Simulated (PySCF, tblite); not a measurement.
# C4H6BrFSi: geometry, infrared bands and NMR shifts

What infrared bands and NMR shifts should C4H6BrFSi (`C#C[Si@H](CF)CBr`) show?

The runs use tblite 0.8.0 and PySCF 2.14.0, with density-fitted response routines of our own; the level of theory stands in each step. All values are computed, except where a source is named. Atoms count from 0, in the outputs and in this text.

**1. The starting structure**

13 atoms, charge 0, multiplicity 1; geometry from: force field or distance geometry start.

Bonds of the start (Å): C0–C1 1.24, C1–Si2 1.80, Si2–C3 1.88, C3–F4 1.39, Si2–C5 1.86, C5–Br6 1.92, C0–H7 1.07, Si2–H8 1.47, C3–H9 1.09, C3–H10 1.11, C5–H11 1.13, C5–H12 1.12.

**2. Relaxing the molecule with GFN2-xTB**

Job settings and geometry (Å):

```
{"job": {"kind": "relax", "xc": "GFN2-xTB", "basis": "xTB"}, "charge": 0, "multiplicity": 1}
C      1.059800    -0.684900     2.586000
C      0.473600    -0.311900     1.563800
Si    -0.389100     0.239500     0.082900
C     -1.041900    -1.223200    -0.894700
F     -1.000000    -2.325700    -0.047000
C      0.741000     1.298200    -0.939500
Br     0.165700     3.122900    -0.757800
H      1.573900    -0.997600     3.471400
H     -1.554600     1.082000     0.405400
H     -0.416900    -1.334800    -1.780300
H     -2.103300    -1.008500    -1.129000
H      0.698100     0.964700    -2.014500
H      1.789300     1.179600    -0.564400
```

Command:

```console
OMP_NUM_THREADS=1 python probes_run.py task.json out
```

The driver reads the jobs from task.json and runs them one after another.

Log:

```text
step      E/eV     max force
  0    -600.05797    4.420
  1    -599.95527    9.974
  2    -600.28843    0.707
  3    -600.32718    0.565
  4    -600.41945    0.469
  5    -600.43143    0.377
  6    -600.45386    0.256
  7    -600.45951    0.248
  8    -600.46543    0.206
  9    -600.46986    0.210
 10    -600.47407    0.160
 11    -600.47676    0.114
 12    -600.47842    0.103
 13    -600.47928    0.072
 14    -600.47975    0.068
 15    -600.48017    0.052
 16    -600.48076    0.082
 17    -600.48151    0.097
 18    -600.48231    0.090
 19    -600.48296    0.072
 20    -600.48346    0.066
 21    -600.48386    0.051
 22    -600.48422    0.050
 23    -600.48458    0.062
 24    -600.48495    0.058
 25    -600.48537    0.075
 26    -600.48594    0.086
 27    -600.48676    0.093
 28    -600.48780    0.131
 29    -600.48887    0.124
 30    -600.48976    0.088
 31    -600.49051    0.073
 32    -600.49162    0.110
 33    -600.49379    0.217
 34    -600.49749    0.307
 35    -600.50166    0.295
 36    -600.50297    0.289
 37    -600.50801    0.229
 38    -600.51014    0.170
 39    -600.51409    0.155
 40    -600.51527    0.104
 41    -600.51631    0.089
 42    -600.51791    0.085
 43    -600.52004    0.119
 44    -600.52396    0.156
 45    -600.52815    0.144
 46    -600.52207    0.449
 47    -600.53249    0.136
 48    -600.53404    0.137
 49    -600.54015    0.272
 50    -600.54322    0.154
 51    -600.54780    0.100
 52    -600.55195    0.128
 53    -600.55461    0.208
 54    -600.55618    0.142
 55    -600.55793    0.132
 56    -600.56148    0.165
 57    -600.56344    0.140
 58    -600.56530    0.096
 59    -600.56631    0.074
 60    -600.56694    0.071
 61    -600.56754    0.054
 62    -600.56795    0.061
 63    -600.56825    0.039
 64    -600.56842    0.036
 65    -600.56858    0.032
 66    -600.56875    0.038
 67    -600.56895    0.043
 68    -600.56912    0.040
 69    -600.56928    0.034
 70    -600.56944    0.041
 71    -600.56965    0.047
 72    -600.56991    0.052
 73    -600.57016    0.044
 74    -600.57035    0.038
 75    -600.57050    0.028
 76    -600.57064    0.030
 77    -600.57081    0.039
 78    -600.57098    0.036
 79    -600.57122    0.038
 80    -600.57159    0.036
 81    -600.57215    0.051
 82    -600.57260    0.042
 83    -600.57291    0.037
 84    -600.57302    0.023
 85    -600.57308    0.021
 86    -600.57313    0.019
 87    -600.57323    0.026
 88    -600.57333    0.026
 89    -600.57342    0.024
 90    -600.57347    0.020
 91    -600.57349    0.014
 92    -600.57351    0.010
 93    -600.57353    0.011
 94    -600.57354    0.011
 95    -600.57355    0.012
 96    -600.57357    0.013
 97    -600.57359    0.012
 98    -600.57362    0.012
 99    -600.57365    0.013
100    -600.57367    0.008
```

Step by step: (not every step is listed) (the energy doesn't fall at every step)

```tsv
step	energy from step 0 (eV)	largest force (eV/Å)
0	0.0000	4.4196
1	0.1027	9.9739
2	-0.2305	0.7070
3	-0.2692	0.5654
4	-0.3615	0.4691
5	-0.3735	0.3773
6	-0.3959	0.2557
7	-0.4015	0.2481
8	-0.4075	0.2059
16	-0.4228	0.0816
24	-0.4270	0.0584
32	-0.4337	0.1102
40	-0.4573	0.1042
48	-0.4761	0.1371
56	-0.5035	0.1654
64	-0.5104	0.0358
72	-0.5119	0.0517
80	-0.5136	0.0357
88	-0.5154	0.0264
95	-0.5156	0.0124
96	-0.5156	0.0128
97	-0.5156	0.0122
98	-0.5157	0.0124
99	-0.5157	0.0130
100	-0.5157	0.0078
```

Close pairs (by a distance rule), those that changed most:

```tsv
bond	before (Å)	after (Å)	change (Å)
Si2–C5	1.856	1.914	+0.058
C1–Si2	1.800	1.847	+0.047
Si2–C3	1.877	1.921	+0.044
C5–H11	1.126	1.087	-0.039
C5–Br6	1.922	1.955	+0.034
C0–C1	1.236	1.203	-0.033
C5–H12	1.120	1.087	-0.032
C0–H7	1.071	1.052	-0.018
```

The final coordinates are the input of the step that follows.

**3. Vibrational analysis with GFN2-xTB**

Job settings and geometry (Å):

```
{"job": {"kind": "ir", "xc": "GFN2-xTB", "basis": "xTB"}, "charge": 0, "multiplicity": 1}
C      1.182108    -0.489684     2.543015
C      0.499152    -0.220171     1.589667
Si    -0.529204     0.231795     0.123120
C     -0.929510    -1.360873    -0.872881
F     -1.877992    -2.095837    -0.193994
C      0.548065     1.348325    -0.997691
Br     0.933646     3.021619    -0.062323
H      1.777537    -0.731677     3.376340
H     -1.762244     0.928350     0.492878
H     -0.063919    -2.016771    -0.995064
H     -1.351110    -1.156872    -1.860883
H      0.054744     1.631958    -1.924148
H      1.514338     0.910325    -1.235765
```

Log:

```text
mode    cm-1     km/mol
  1      35.8      9.16
  2      42.2      1.88
  3      75.9      5.98
  4     100.4      1.05
  5     132.5      0.31
  6     160.7      0.34
  7     251.1      0.85
  8     275.6     20.38
  9     317.7     27.63
 10     567.8     29.54
 11     585.9     71.94
 12     624.9     29.88
 13     636.8     79.33
 14     682.7     25.10
 15     686.9     31.93
 16     706.3     64.03
 17     723.1     33.66
 18     740.2    151.42
 19     787.5    174.10
 20    1033.6     53.01
 21    1078.4     10.07
 22    1171.7      4.60
 23    1204.1     15.80
 24    1277.5      1.43
 25    1422.1     13.23
 26    1440.3      1.14
 27    2200.7     54.19
 28    2271.7    209.16
 29    2947.3     33.00
 30    2956.8     22.39
 31    3005.1      5.90
 32    3007.2      9.35
 33    3357.7      1.11
```

The strongest bands and the atoms that carry them (share of the mass-weighted mode):

```tsv
cm⁻¹	km/mol	atoms
586	71.9	H8 81 %
637	79.3	H8 45 %, C3 16 %, H10 11 %
706	64.0	H12 24 %, C5 19 %, H11 18 %, H8 17 %
740	151.4	C5 39 %, Si2 31 %
788	174.1	Si2 32 %, H10 14 %, C3 11 %, H9 10 %
1034	53.0	C3 53 %, F4 40 %
2201	54.2	C1 56 %, C0 34 %
2272	209.2	H8 97 %
```

**4. NMR shieldings: PBE0/pcSseg-1**

Settings changed since step 3:

```diff
@@ -1,2 +1,2 @@
-{"job": {"kind": "ir", "xc": "GFN2-xTB", "basis": "xTB"}, "charge": 0, "multiplicity": 1}
+{"job": {"kind": "nmr", "xc": "PBE0", "basis": "pcSseg-1"}, "charge": 0, "multiplicity": 1}
 C      1.182108    -0.489684     2.543015
```

Level: GIAO PBE0/pcSseg-1 NMR shielding, non-relativistic, gas phase.

Log:

```text
coarse grid: 54600 points
cycle   1  E = -3118.3732123254  dE = -6.308e-01  |g| = 8.598e-01  |ddm| = 3.416e+00
cycle   2  E = -3118.3543961320  dE =  1.882e-02  |g| = 7.533e-01  |ddm| = 1.065e+00
cycle   3  E = -3118.4323953607  dE = -7.800e-02  |g| = 2.249e-01  |ddm| = 6.528e-01
cycle   4  E = -3118.4395455710  dE = -7.150e-03  |g| = 6.038e-02  |ddm| = 1.396e-01
cycle   5  E = -3118.4400852728  dE = -5.397e-04  |g| = 3.105e-02  |ddm| = 5.876e-02
cycle   6  E = -3118.4403204435  dE = -2.352e-04  |g| = 5.442e-03  |ddm| = 2.163e-02
cycle   7  E = -3118.4403271977  dE = -6.754e-06  |g| = 1.107e-03  |ddm| = 5.738e-03
final grid: 113672 points
cycle   8  E = -3118.4403115063  dE =  3.542e-07  |g| = 1.677e-03  |ddm| = 3.153e-03
cycle   9  E = -3118.4403103168  dE =  1.189e-06  |g| = 2.743e-03  |ddm| = 3.925e-03
cycle  10  E = -3118.4403122442  dE = -1.927e-06  |g| = 3.414e-04  |ddm| = 2.349e-03
cycle  11  E = -3118.4403122730  dE = -2.885e-08  |g| = 7.134e-05  |ddm| = 2.637e-04
cycle  12  E = -3118.4403122743  dE = -1.242e-09  |g| = 1.057e-05  |ddm| = 6.048e-05
cycle  13  E = -3118.4403122743  dE = -2.456e-11  |g| = 1.801e-06  |ddm| = 9.848e-06
converged SCF energy = -3118.4403122743

GIAO shielding tensors (ppm)
atom      isotropic    diamagn.    paramagn.     s11        s22        s33       span
  0 C       81.757     260.286    -178.529     -6.450     -2.238    253.960    260.410
  1 C      100.748     258.957    -158.210      6.011      8.692    287.541    281.530
  2 Si     392.399     878.859    -486.461    366.743    392.003    418.450     51.707
  3 C      107.620     248.472    -140.853     63.180     84.437    175.242    112.062
  4 F      474.841     470.285       4.556    427.386    485.577    511.562     84.176
  5 C      164.990     252.028     -87.039    147.411    156.160    191.398     43.988
  6 Br    2428.950    3120.808    -691.858   2070.118   2165.336   3051.396    981.278
  7 H       29.720      32.779      -3.058     24.172     24.734     40.254     16.083
  8 H       26.996      27.077      -0.081     23.759     25.590     31.640      7.881
  9 H       26.776      29.502      -2.726     22.783     27.578     29.966      7.183
 10 H       27.013      28.995      -1.982     22.408     28.051     30.579      8.171
 11 H       29.252      29.307      -0.055     21.692     28.487     37.577     15.885
 12 H       29.126      30.113      -0.987     22.690     27.899     36.789     14.099
```

It took 30 s on 1 thread of Arm Neoverse V1, shared host; peak memory 0.97 GiB.

The references, computed at this level on geometries of the same kind, shield at (ppm): 1H TMS 31.72, 13C TMS 186.9, 29Si TMS 349.2, 19F CFCl3 170.9, 79Br HBr 2622. Their shielding less the atom's gives the shift. The references are single molecules in the gas phase, so shifts against H2O, NH3, PH3, H3PO4 or CFCl3 are not on the usual liquid scales and can be off by tens of ppm.

```tsv
atoms	environment	σ (ppm)	δ (ppm)	δ scaled to CDCl3
C0	terminal alkyne carbon	81.8	105.2	100.7
C1	alkyne carbon	100.7	86.2	82.2
C3	sp3 CH2 bonded to F and Si	107.6	79.3	75.5
C5	sp3 CH2 bonded to Br and Si	165.0	21.9	4.6
H9	hydrogen on an sp3 CH2 bonded to F and Si	26.78	4.94	4.76
H8	hydrogen on a silicon bonded to 3 C	27.00	4.72	–
H10	hydrogen on an sp3 CH2 bonded to F and Si	27.01	4.70	4.54
H12	hydrogen on an sp3 CH2 bonded to Br and Si	29.13	2.59	2.55
H11	hydrogen on an sp3 CH2 bonded to Br and Si	29.25	2.47	2.43
H7	hydrogen on a terminal alkyne carbon	29.72	2.00	1.99
Si2	silicon bonded to 3 C, H	392.4	-43.2	–
F4	fluorine on an sp3 carbon	474.8	-303.9	–
Br6	bromine bonded to C	2429	193	–
```

The scaled column applies a straight-line fit of computed shieldings to shifts measured in CDCl3, with any fitted terms for Cl, Br or S neighbours, and one for carbons that bear F (root-mean-square error 0.16 ppm for H, 1.9 ppm for C).

The run also stored atomic charges by several schemes (e):

```tsv
atoms	Mulliken	IAO	Hirshfeld	ESP fit
C0	-0.19	-0.17	-0.07	-0.23
C1	-0.17	-0.33	-0.16	-0.30
Si2	0.86	0.93	0.38	0.76
C3	-0.14	-0.24	-0.06	-0.09
F4	-0.34	-0.32	-0.13	-0.24
C5	-0.51	-0.59	-0.14	-0.88
Br6	-0.17	-0.05	-0.04	-0.03
```

Mayer bond orders: C0–C1 2.55, C1–Si2 0.93, Si2–C3 0.90, C3–F4 0.84, Si2–C5 0.83, C5–Br6 0.99.

**5. What came out**

| quantity | value |
| --- | --- |
| strongest single infrared mode (GFN2-xTB) | 2272 cm⁻¹, 209 km/mol |
| zero-point energy (GFN2-xTB) | 52.2 kcal/mol |
| 13C shifts against TMS (PBE0/pcSseg-1) | 105.2, 86.2, 79.3, 21.9 ppm |
| 1H shifts against TMS (PBE0/pcSseg-1) | 4.94, 4.72, 4.70, 2.59, 2.47, 2.00 ppm |
| 29Si shifts against TMS (PBE0/pcSseg-1) | -43.2 ppm |
| 19F shifts against CFCl3 (PBE0/pcSseg-1) | -303.9 ppm |
| 79Br shifts against HBr (PBE0/pcSseg-1) | 193 ppm |

The optimisation took 100 steps and gained 0.516 eV; among the close pairs (by a distance rule), Si2–C5 changed most, from 1.856 to 1.914 Å. No mode is imaginary among the 33: a minimum at this level. The strongest single mode, at 2272 cm⁻¹, moves mainly H8. GFN2-xTB is a fitted tight-binding method: band positions and strengths are rough. Its intensities can rank the bands wrongly. C5 stands next to heavy halogen, whose spin-orbit shielding this run leaves out, so the computed shift lies too far downfield, most of all for carbon beside Br or I. At PBE0/pcSseg-1: Shielding is most anisotropic at Br6 (span 981 ppm, paramagnetic term -692 ppm). Spin-orbit coupling is left out, which matters for shieldings and couplings at and beside the heavy atoms.
